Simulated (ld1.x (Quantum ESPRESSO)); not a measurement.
# A TM potential for Rb, from input to tests

Aim: build the potential from the settings below, then test how well it stands in for the atom: other configurations, scattering, ghost states and the plane-wave cutoff that it needs.

Program: ld1.x (Quantum ESPRESSO) 7.5. Reference atom: LDA (PW92), scalar-relativistic, spherical and spin-unpolarised. All values are calculated.

## (1) Settings

The settings as typed:

```
element                 : rubidium (Rb, Z = 37)
type                    : norm-conserving Troullier–Martins (Kleinman–Bylander form)
frozen core             : [Kr]
valence charge          : 1
reference configuration : 5s1 5p0
partial waves           : 5s (bound): rc 2.90 bohr; 5p (bound, empty): rc 3.10 bohr; 4d channel at -0.1 Ry: rc 2.55 bohr
local potential         : the d channel
core correction         : not asked for
```

The nodes and maxima of the atom's own shells, from an earlier all-electron run, set the scale for the radii.

All-electron outer shells of the reference configuration (LDA (PW92), scalar-relativistic, ld1.x):

| shell | level (eV) | outermost node (bohr) | outermost maximum (bohr) |
| --- | --- | --- | --- |
| 4p | -16.03 | 0.64 | 1.42 |
| 5s | -2.36 | 1.79 | 4.22 |
| 5p | -0.79 | 2.20 | 6.14 |
| 4d | -0.03 | 0.70 | 6.45 |

## (2) Generating the potential

Rb.in reads:

```
 &input
   title='Rb', zed=37., rel=1, dft='PW', iswitch=3,
   config='[Kr] 4d-2 5s1 5p0',
   nld=3, rlderiv=3.35, eminld=-2.0, emaxld=5.0, deld=0.02
 /
 &inputp
   pseudotype=2, tm=.true., lloc=2,
   nlcc=.false.,
   file_pseudopw='Rb.UPF', file_wfcaegen='ae.wfc', file_wfcncgen='nc.wfc', file_beta='beta', file_chi='chi'
 /
3
5S  1  0   1.00   0.00  2.90  2.90  0.0
5P  2  1   0.00   0.00  3.10  3.10  0.0
4D  3  2  -2.00  -0.10  2.55  2.55  0.0
 &test
   configts(1)='5s1 5p0'
 /
```

Run with:

```sh
ld1.x < Rb.in > Rb.out
```

The output, Rb.out (without the banner and most projector matrices):

```text
     Program LD1 v.7.5
     --------------------------- All-electron run ----------------------------

     Rb
     scalar relativistic calculation

     atomic number is 37.00
     dft =PW   lsd =0 sic =0 latt =0  beta=0.20 tr2=1.0E-14
     Exchange-correlation= PW
                           (   1   4   0   0   0   0   0)
     mesh =1219 r(mesh) = 100.89517 a.u. xmin = -7.00 dx = 0.01250
     1 Ry =  13.60569312 eV, c = 137.03599908

     n l     nl                  e(Ry)          e(Ha)          e(eV)
     1 0     1S 1( 2.00)     -1103.2207      -551.6104    -15010.0827
     2 0     2S 1( 2.00)      -147.3996       -73.6998     -2005.4732
     2 1     2P 1( 6.00)      -130.7865       -65.3933     -1779.4412
     3 0     3S 1( 2.00)       -21.8287       -10.9144      -296.9950
     3 1     3P 1( 6.00)       -16.5016        -8.2508      -224.5155
     4 0     4S 1( 2.00)        -2.3498        -1.1749       -31.9704
     4 1     4P 1( 6.00)        -1.1784        -0.5892       -16.0328
     3 2     3D 1(10.00)        -7.6593        -3.8296      -104.2099
     5 0     5S 1( 1.00)        -0.1737        -0.0868        -2.3629
     5 1     5P 1( 0.00)        -0.0577        -0.0288        -0.7849

     final scf error:  7.6E-15 reached in  29 iterations

     Etot =   -5955.291706 Ry,   -2977.645853 Ha,  -81025.871407 eV

     Ekin =    6097.194899 Ry,    3048.597450 Ha,   82956.562707 eV
     Encl =  -14359.603921 Ry,   -7179.801961 Ha, -195372.364319 eV
     Eh   =    2501.242614 Ry,    1250.621307 Ha,   34031.139432 eV
     Exc  =    -194.125298 Ry,     -97.062649 Ha,   -2641.209227 eV

     normalization and overlap integrals

     s(1S/1S) =  1.000000  <r> =   0.0403  <r2> =    0.0022  r(max) =   0.0264
     s(2S/2S) =  1.000000  <r> =   0.1781  <r2> =    0.0374  r(max) =   0.1498
     s(2P/2P) =  1.000000  <r> =   0.1552  <r2> =    0.0295  r(max) =   0.1196
     s(3S/3S) =  1.000000  <r> =   0.5116  <r2> =    0.3008  r(max) =   0.4500
     s(3P/3P) =  1.000000  <r> =   0.5195  <r2> =    0.3156  r(max) =   0.4444
     s(4S/4S) =  1.000000  <r> =   1.4529  <r2> =    2.4118  r(max) =   1.2543
     s(4P/4P) =  1.000000  <r> =   1.7281  <r2> =    3.4777  r(max) =   1.4213
     s(3D/3D) =  1.000000  <r> =   0.5257  <r2> =    0.3388  r(max) =   0.3922
     s(5S/5S) =  1.000000  <r> =   5.1182  <r2> =   30.1227  r(max) =   4.2168
     s(5P/5P) =  1.000000  <r> =   7.3710  <r2> =   62.7581  r(max) =   6.1354

     ------------------------ End of All-electron run ------------------------

     --------------------- Generating NC pseudopotential ---------------------

      Generating local pot.: lloc=2, matching radius rcloc =   2.5500

      Wfc   5S  rcut= 2.898  Using Troullier-Martins method

      Wfc   5P  rcut= 3.124  Using Troullier-Martins method

     ------------------- End of pseudopotential generation -------------------

     [... the all-electron block is printed once more ...]


     Computing logarithmic derivative in   3.34629
     Computing logarithmic derivative in   3.34629
     Computing the partial wave expansion
     R is outside the sphere for l=    0 j= 0.00
     R is outside the sphere for l=    1 j= 0.00
       no projector for channel:   2

     ---------------------- Testing the pseudopotential ----------------------

     Rb
     scalar relativistic calculation

     atomic number is 37.00   valence charge is  1.00
     dft =PW   lsd =0 sic =0 latt =0  beta=0.20 tr2=1.0E-14
     mesh =1219 r(mesh) = 100.89517 xmin = -7.00 dx = 0.01250

     n l     nl             e AE (Ry)        e PS (Ry)    De AE-PS (Ry)
     1 0     5S   1( 1.00)       -0.17367       -0.17367       -0.00000
     2 1     5P   1( 0.00)       -0.05769       -0.05769       -0.00000

     eps = 1.8E-16  iter =  3

     Etot =   -5955.291706 Ry,   -2977.645853 Ha,  -81025.871407 eV
     Etotps =    -0.300406 Ry,      -0.150203 Ha,      -4.087231 eV

     Ekin =       0.106746 Ry,       0.053373 Ha,       1.452352 eV
     Encl =      -0.585287 Ry,      -0.292644 Ha,      -7.963242 eV
     Ehrt =       0.176286 Ry,       0.088143 Ha,       2.398497 eV
     Ecxc =      -0.165763 Ry,      -0.082881 Ha,      -2.255317 eV
     Epseu=       0.167612 Ry,       0.083806 Ha,       2.280479 eV

     ---------------------- End of pseudopotential test ----------------------
```

It took 1.1 s on 1 thread of Neoverse-V1, shared host. This counts the later configuration tests of the new file too.

All-electron and pseudo partial waves u(r) = r·R(r), from the program's wave files:

```tsv
r (bohr)	5s AE	5s PS	5p AE	5p PS
0.155	-0.0612	0.0263	-0.0232	0.0103
0.310	0.1022	0.0511	0.0699	0.0381
0.465	0.0977	0.0731	0.0650	0.0745
0.620	-0.0116	0.0913	0.0050	0.1084
0.775	-0.1201	0.1050	-0.0598	0.1303
0.930	-0.1875	0.1144	-0.1087	0.1359
1.085	-0.2094	0.1202	-0.1368	0.1273
1.240	-0.1944	0.1238	-0.1462	0.1104
1.395	-0.1539	0.1269	-0.1405	0.0915
1.550	-0.0979	0.1314	-0.1240	0.0751
1.705	-0.0342	0.1390	-0.0999	0.0631
1.860	0.0317	0.1513	-0.0711	0.0560
2.015	0.0963	0.1699	-0.0396	0.0537
2.170	0.1570	0.1958	-0.0068	0.0562
2.325	0.2127	0.2288	0.0262	0.0638
2.480	0.2626	0.2672	0.0586	0.0774
2.635	0.3066	0.3072	0.0900	0.0969
2.790	0.3447	0.3447	0.1201	0.1216
2.945	0.3772	0.3772	0.1486	0.1487
3.100	0.4044	0.4044	0.1755	0.1755
3.255	0.4268	0.4268	0.2007	0.2007
3.410	0.4448	0.4448	0.2241	0.2241
3.565	0.4588	0.4588	0.2459	0.2459
3.720	0.4693	0.4693	0.2660	0.2660
3.875	0.4766	0.4766	0.2844	0.2844
4.030	0.4810	0.4810	0.3013	0.3013
```

## (3) Transferability test

Rb.test.in reads:

```
 &input
   title='Rb', zed=37., rel=1, dft='PW', iswitch=2,
   config='[Kr] 4d-2 5s1 5p0'
 /
 &test
   file_pseudo='Rb.UPF', nconf=5,
   configts(1)='5s1 5p0',
   configts(2)='5s0.5 5p0',
   configts(3)='5s0 5p1',
   configts(4)='5s1 5p0', lsdts(4)=1,
   configts(5)='5s0.5 5p0', lsdts(5)=1
 /
```

Run with:

```sh
ld1.x < Rb.test.in > Rb.test.out
```

Rb.test.out, the pseudopotential blocks:

```text
     ---------------------- Testing the pseudopotential ----------------------

     Rb
     scalar relativistic calculation

     atomic number is 37.00   valence charge is  1.00
     dft =PW   lsd =0 sic =0 latt =0  beta=0.20 tr2=1.0E-14
     mesh =1219 r(mesh) = 100.89517 xmin = -7.00 dx = 0.01250

     n l     nl             e AE (Ry)        e PS (Ry)    De AE-PS (Ry)
     1 0     5S   1( 1.00)       -0.17367       -0.17367       -0.00000
     2 1     5P   1( 0.00)       -0.05769       -0.05769       -0.00000

     eps = 3.1E-17  iter =  3

     Etot =   -5955.291706 Ry,   -2977.645853 Ha,  -81025.871407 eV
     Etotps =    -0.300406 Ry,      -0.150203 Ha,      -4.087231 eV

     Ekin =       0.106746 Ry,       0.053373 Ha,       1.452352 eV
     Encl =      -0.585288 Ry,      -0.292644 Ha,      -7.963242 eV
     Ehrt =       0.176286 Ry,       0.088143 Ha,       2.398497 eV
     Ecxc =      -0.165763 Ry,      -0.082881 Ha,      -2.255317 eV
     Epseu=       0.167612 Ry,       0.083806 Ha,       2.280479 eV

     ---------------------- End of pseudopotential test ----------------------

     ---------------------- Testing the pseudopotential ----------------------

     Rb
     scalar relativistic calculation

     atomic number is 37.00   valence charge is  1.00
     dft =PW   lsd =0 sic =0 latt =0  beta=0.20 tr2=1.0E-14
     mesh =1219 r(mesh) = 100.89517 xmin = -7.00 dx = 0.01250

     n l     nl             e AE (Ry)        e PS (Ry)    De AE-PS (Ry)
     1 0     5S   1( 0.50)       -0.31521       -0.30828       -0.00693  !
     2 1     5P   1( 0.00)       -0.17059       -0.16858       -0.00201

     eps = 1.2E-16  iter =  8

     Etot =   -5955.169869 Ry,   -2977.584934 Ha,  -81024.213730 eV
     Etotps =    -0.179810 Ry,      -0.089905 Ha,      -2.446442 eV
     dEtot_ae =       0.121837 Ry
     dEtot_ps =       0.120596 Ry,   Delta E=       0.001241 Ry

     Ekin =       0.061706 Ry,       0.030853 Ha,       0.839551 eV
     Encl =      -0.317921 Ry,      -0.158961 Ha,      -4.325541 eV
     Ehrt =       0.047165 Ry,       0.023582 Ha,       0.641708 eV
     Ecxc =      -0.071849 Ry,      -0.035925 Ha,      -0.977560 eV
     Epseu=       0.101090 Ry,       0.050545 Ha,       1.375401 eV

     ---------------------- End of pseudopotential test ----------------------

     ---------------------- Testing the pseudopotential ----------------------

     Rb
     scalar relativistic calculation

     atomic number is 37.00   valence charge is  1.00
     dft =PW   lsd =0 sic =0 latt =0  beta=0.20 tr2=1.0E-14
     mesh =1219 r(mesh) = 100.89517 xmin = -7.00 dx = 0.01250

     n l     nl             e AE (Ry)        e PS (Ry)    De AE-PS (Ry)
     1 0     5S   1( 0.00)       -0.22379       -0.20823       -0.01556  !
     2 1     5P   1( 1.00)       -0.10070       -0.09978       -0.00092

     eps = 4.5E-16  iter = 14

     Etot =   -5955.172783 Ry,   -2977.586392 Ha,  -81024.253382 eV
     Etotps =    -0.186776 Ry,      -0.093388 Ha,      -2.541217 eV
     dEtot_ae =       0.118923 Ry
     dEtot_ps =       0.113630 Ry,   Delta E=       0.005293 Ry

     Ekin =       0.154904 Ry,       0.077452 Ha,       2.107573 eV
     Encl =      -0.361553 Ry,      -0.180776 Ha,      -4.919178 eV
     Ehrt =       0.123315 Ry,       0.061657 Ha,       1.677781 eV
     Ecxc =      -0.121183 Ry,      -0.060592 Ha,      -1.648784 eV
     Epseu=       0.017742 Ry,       0.008871 Ha,       0.241391 eV

     ---------------------- End of pseudopotential test ----------------------

     ---------------------- Testing the pseudopotential ----------------------

     Rb
     scalar relativistic calculation

     atomic number is 37.00   valence charge is  1.00
     dft =PW   lsd =1 sic =0 latt =0  beta=0.20 tr2=1.0E-14
     mesh =1219 r(mesh) = 100.89517 xmin = -7.00 dx = 0.01250

     n l     nl             e AE (Ry)        e PS (Ry)    De AE-PS (Ry)
     1 0     5S   1( 1.00)       -0.18716       -0.18970        0.00254
     2 1     5P   1( 0.00)       -0.06603       -0.06573       -0.00030
     1 0     5S   2( 0.00)       -0.14601       -0.12033       -0.02568  !
     2 1     5P   2( 0.00)       -0.03748       -0.02784       -0.00964  !

     eps = 3.8E-15  iter =  8

     Etot =   -5955.301295 Ry,   -2977.650648 Ha,  -81026.001878 eV
     Etotps =    -0.313071 Ry,      -0.156536 Ha,      -4.259550 eV
     dEtot_ae =      -0.009589 Ry
     dEtot_ps =      -0.012665 Ry,   Delta E=       0.003076 Ry

     Ekin =       0.113468 Ry,       0.056734 Ha,       1.543813 eV
     Encl =      -0.601784 Ry,      -0.300892 Ha,      -8.187685 eV
     Ehrt =       0.180638 Ry,       0.090319 Ha,       2.457703 eV
     Ecxc =      -0.182634 Ry,      -0.091317 Ha,      -2.484868 eV
     Epseu=       0.177241 Ry,       0.088621 Ha,       2.411487 eV

     ---------------------- End of pseudopotential test ----------------------

     ---------------------- Testing the pseudopotential ----------------------

     Rb
     scalar relativistic calculation

     atomic number is 37.00   valence charge is  1.00
     dft =PW   lsd =1 sic =0 latt =0  beta=0.20 tr2=1.0E-14
     mesh =1219 r(mesh) = 100.89517 xmin = -7.00 dx = 0.01250

     n l     nl             e AE (Ry)        e PS (Ry)    De AE-PS (Ry)
     1 0     5S   1( 0.50)       -0.32593       -0.32243       -0.00350
     2 1     5P   1( 0.00)       -0.17845       -0.17685       -0.00160
     1 0     5S   2( 0.00)       -0.29801       -0.26802       -0.02999  !
     2 1     5P   2( 0.00)       -0.15619       -0.14310       -0.01308  !

     eps = 2.1E-15  iter = 11

     Etot =   -5955.173217 Ry,   -2977.586608 Ha,  -81024.259281 eV
     Etotps =    -0.184713 Ry,      -0.092356 Ha,      -2.513145 eV
     dEtot_ae =       0.118489 Ry
     dEtot_ps =       0.115693 Ry,   Delta E=       0.002796 Ry

     Ekin =       0.064122 Ry,       0.032061 Ha,       0.872427 eV
     Encl =      -0.323727 Ry,      -0.161863 Ha,      -4.404527 eV
     Ehrt =       0.047883 Ry,       0.023942 Ha,       0.651487 eV
     Ecxc =      -0.077876 Ry,      -0.038938 Ha,      -1.059552 eV
     Epseu=       0.104884 Ry,       0.052442 Ha,       1.427020 eV

     ---------------------- End of pseudopotential test ----------------------
```

Excitation and ionisation energies from 5s1 5p0, with the error of the potential. Spin-polarised rows fill open shells by Hund's rule and count from the unpolarised reference.

| valence configuration | charge | ΔE all-electron (eV) | error AE − PS (meV) |
| --- | --- | --- | --- |
| 5s0.5 5p0 | +0.5 | 1.658 | +17 |
| 5s0 5p1 | 0 | 1.618 | +72 |
| 5s1 5p0 (spin-polarised) | 0 | -0.130 | +42 |
| 5s0.5 5p0 (spin-polarised) | +0.5 | 1.612 | +38 |

## (4) Logarithmic derivatives

Taken from the files of the generation run. The phase is arctan(r·u′/u) with u = r·R, unwrapped, with energies in Ry. A pole is an energy at which the radial function vanishes at the test radius. The pseudo phase is shifted by a multiple of π to meet the all-electron one at the reference energy. Levels narrower than the energy grid can be missing from the poles. The last column is the largest difference on the grid between −1 and +1 Ry.

| channel | radius (bohr) | reference (Ry) | poles AE | poles PS | window around the reference with phases within 0.05 rad (Ry) | largest difference near zero (rad) |
| --- | --- | --- | --- | --- | --- | --- |
| s | 3.35 | -0.17 | 1.89 | -1.46, 1.58, 4.66 | -1.3 to 1.7 | 0.021 |
| p | 3.35 | -0.06 | -1.07, 2.77 | -0.18, 4.73 | -0.2 to 0.2 | 3.062 |
| d | 3.35 | -0.10 | 0.77, 4.45 | 0.77, 4.53 | below 2.1 | 0.002 |

Phases (rad) along the scan:

```tsv
E (Ry)	p AE	p PS	s AE	s PS
-2.00	1.312	1.359	1.375	4.454
-1.52	1.172	1.333	1.313	3.725
-1.04	-1.606	1.296	1.237	1.249
-0.56	-1.814	1.239	1.081	1.083
-0.08	-1.956	-1.956	0.561	0.561
0.40	-2.290	-2.148	-0.843	-0.856
0.88	-3.534	-2.584	-1.331	-1.352
1.36	-4.347	-3.555	-1.484	-1.518
1.84	-4.560	-4.190	-1.564	-1.628
2.32	-4.656	-4.427	-1.622	-1.781
2.80	-4.716	-4.539	-1.679	-2.722
3.28	-4.766	-4.605	-1.750	-4.426
3.76	-4.817	-4.649	-1.879	-4.604
4.24	-4.885	-4.683	-2.279	-4.673
4.72	-5.013	-4.712	-3.797	-4.717
```

## (5) Plane-wave convergence, by spherical Bessel functions

This step uses the generator's waves and projectors in a separate script. Basis: spherical Bessel functions vanishing at 20 bohr, q² up to the cutoff; potential fixed at the reference.

All-electron valence levels (Ry): 5s -0.1737, 5p -0.0577. The lowest levels of each channel (Ry) by cutoff; the last column sums, over occupied levels, occupation times the distance from the level at 400 Ry. A positive value at high cutoff is not a bound level.

```tsv
cutoff (Ry)	s #1	s #2	p #1	p #2	d #1	f #1	Σ f·Δε (mRy)
6	-0.9468	-0.1662	-0.0610	0.0540	0.0073	0.0843	7.5
8	-1.3584	-0.1727	-0.0622	0.0530	0.0041	0.0843	1.0
10	-1.4519	-0.1732	-0.0640	0.0508	0.0025	0.0843	0.5
12	-1.4795	-0.1732	-0.0681	0.0402	0.0014	0.0843	0.5
400	-1.4870	-0.1737	-0.2002	-0.0573	0.0003	0.0843	0.0
```

The sum stays within 10 mRy from 6 Ry or less and within 1 mRy from 8 Ry. The sum leaves out empty levels, which can need more. Ghost test: ghost states, bound below the all-electron valence or empty levels of the same l: s at -20.2 eV, p at -2.72 eV.

## (6) Outcome

| quantity | value |
| --- | --- |
| cutoffs for 10 and 1 mRy, occupied levels | 6 Ry or less and 8 Ry |
| bound ghosts | s at -20.23 eV, p at -2.72 eV |
| largest test error (AE − PS), unpolarised tests | +72 meV, for 5s0 5p1 |
| largest phase difference near zero energy, channels read | 3.062 rad |

**Reading.** A bound ghost (s, p) makes it unfit for use: electrons can fall into a state that the atom doesn't have. The worst unpolarised test, 5s0 5p1, is off by 72 meV on 1.6 eV; by total energies transferability rates as fair. It counts as soft on the atom at that tolerance, with 6 Ry or less needed at the looser tolerance. That counts occupied waves only; other projectors can need more. Near zero energy the largest phase difference among the channels read is 3.06 rad, in the p channel. A step near π is an extra or missing state, not a misfit of shape. The pseudo curves have poles with no partner nearby in the atom's: s at -1.46 Ry, p at -0.18 Ry. These are tests on the free atom; a crystal test is still owed.
